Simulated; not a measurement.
# BFGeH5N: comparison of dispersion corrections in Python

A script is to give a comparison of dispersion corrections; the system is BFGeH5N. SMILES: N[B](F)[GeH3].

Program: an electronic-structure code, driven from Python. The levels of theory stand in the script. These are calculated values, not measurements.

### 1 The system

Bond lengths: N1–B2 1.473 Å, B2–F3 1.418 Å, B2–Ge4 1.953 Å, N1–H5 1.069 Å, N1–H6 1.105 Å, Ge4–H7 1.578 Å, Ge4–H8 1.533 Å, Ge4–H9 1.618 Å. Angles: N1–B2–F3 118.2°, N1–B2–Ge4 123.4°, F3–B2–Ge4 118.4°, B2–N1–H5 109.4°, B2–N1–H6 108.9°, H5–N1–H6 102.2°, B2–Ge4–H7 109.7°, B2–Ge4–H8 111.6°, B2–Ge4–H9 110.8°, H7–Ge4–H8 108.6°, H7–Ge4–H9 106.8°, H8–Ge4–H9 109.1°.

No structure file is read: the coordinates are typed or built in the script.

### 2 The code

run_disp.py reads:

```python
import dft as az
from ase import Atoms

BASIS_SET = "def2-SVP"

atoms = Atoms(["N", "B", "F", "Ge", "H", "H", "H", "H", "H"], positions=[
    (0.6948, 1.5574, -0.4015),
    (0.822, 0.1205, -0.1012),
    (2.0986, -0.4811, -0.2342),
    (-0.6715, -0.991, 0.4904),
    (0.8795, 1.7212, -1.4417),
    (-0.366, 1.8506, -0.3033),
    (-1.8047, -0.9887, -0.608),
    (-0.2349, -2.4395, 0.7384),
    (-1.3293, -0.3958, 1.8439),
])
geometry = az.Crystal.molecule_from_ase(atoms)

setup = geometry.calculation().basis(gaussian=BASIS_SET)
for name in ["pbe0", "r2scan"]:
    for correction in ("d3bj", "d4"):
        summary = setup.functional(name, dispersion=correction).run(threads=1).report
        print(f"{name:8s} {correction:5s} total {summary['free_energy_ev']:.5f} eV, of which dispersion {1000 * summary['dispersion']['energy']['ev']:.2f} meV")
```

### 3 The input behind the calls

The package turns the script's settings into the engine's input (first run):

```yaml
crystal:
  periodic: [false, false, false]
  atoms:
    - { symbol: "N", position_ang: [0.6948, 1.5574, -0.4015] }
    - { symbol: B, position_ang: [0.822, 0.1205, -0.1012] }
    - { symbol: F, position_ang: [2.0986, -0.4811, -0.2342] }
    - { symbol: Ge, position_ang: [-0.6715, -0.991, 0.4904] }
    - { symbol: H, position_ang: [0.8795, 1.7212, -1.4417] }
    - { symbol: H, position_ang: [-0.366, 1.8506, -0.3033] }
    - { symbol: H, position_ang: [-1.8047, -0.9887, -0.608] }
    - { symbol: H, position_ang: [-0.2349, -2.4395, 0.7384] }
    - { symbol: H, position_ang: [-1.3293, -0.3958, 1.8439] }
basis:
  gaussian:
    orbitals: def2-SVP
hamiltonian:
  xc: pbe0
  dispersion: d3bj
```

### 4 The run

The run is started by

```sh
python run_disp.py
```

What it wrote:

```text
pbe0     d3bj  total -61461.26386 eV, of which dispersion -132.71 meV
pbe0     d4    total -61461.25683 eV, of which dispersion -125.68 meV
DeckWarning: the engine holds no damping parameters fitted to this dispersion correction and functional, so the run takes those fitted to r2scan beside the three-body term, which d3bj leaves out (hamiltonian.dispersion, under Limitations)
r2scan   d3bj  total -61471.01134 eV, of which dispersion -41.70 meV
r2scan   d4    total -61471.00532 eV, of which dispersion -35.68 meV
```

(Warnings from the package without file and line.)

It took 19 s on 1 thread of Arm Neoverse V1, shared host; peak memory 0.25 GiB.

### 5 What changed from run to run

The engine's inputs for the other runs:

Run 2, against run 1:

```diff
@@ -18 +18 @@
-  dispersion: d3bj
+  dispersion: d4
```

Run 3, against run 1:

```diff
@@ -17 +17 @@
-  xc: pbe0
+  xc: r2scan
```

Run 4, against run 1:

```diff
@@ -17,2 +17,2 @@
-  xc: pbe0
-  dispersion: d3bj
+  xc: r2scan
+  dispersion: d4
```

### 6 The runs side by side

The 4 runs, in the order started:

| run | functional | dispersion | energy (eV) | SCF cycles | CPU time (s) |
| --- | --- | --- | --- | --- | --- |
| 1 | pbe0 | d3bj | -61461.2639 | 17 | 3.6 |
| 2 | pbe0 | d4 | -61461.2568 | 17 | 3.6 |
| 3 | r2scan | d3bj | -61471.0113 | 16 | 5.5 |
| 4 | r2scan | d4 | -61471.0053 | 16 | 5.4 |

Totals under unlike functionals or potentials can't be compared directly.

### 7 Summary of results

| quantity | value |
| --- | --- |
| dispersion energy | -132.71 to -35.68 meV |
| runs compared | 4 |

What this shows: The dispersion term depends on the functional it is damped for, so it isn't a property of the molecule alone. All 4 runs converged (16 to 17 cycles). Caveats:
- The geometry is a force-field or estimated start, not a minimum of this method, and the basis set is short of its limit. D4 holds the three-body term, and d3bj doesn't.
- A dispersion term here runs with damping parameters fitted for another variant or functional.
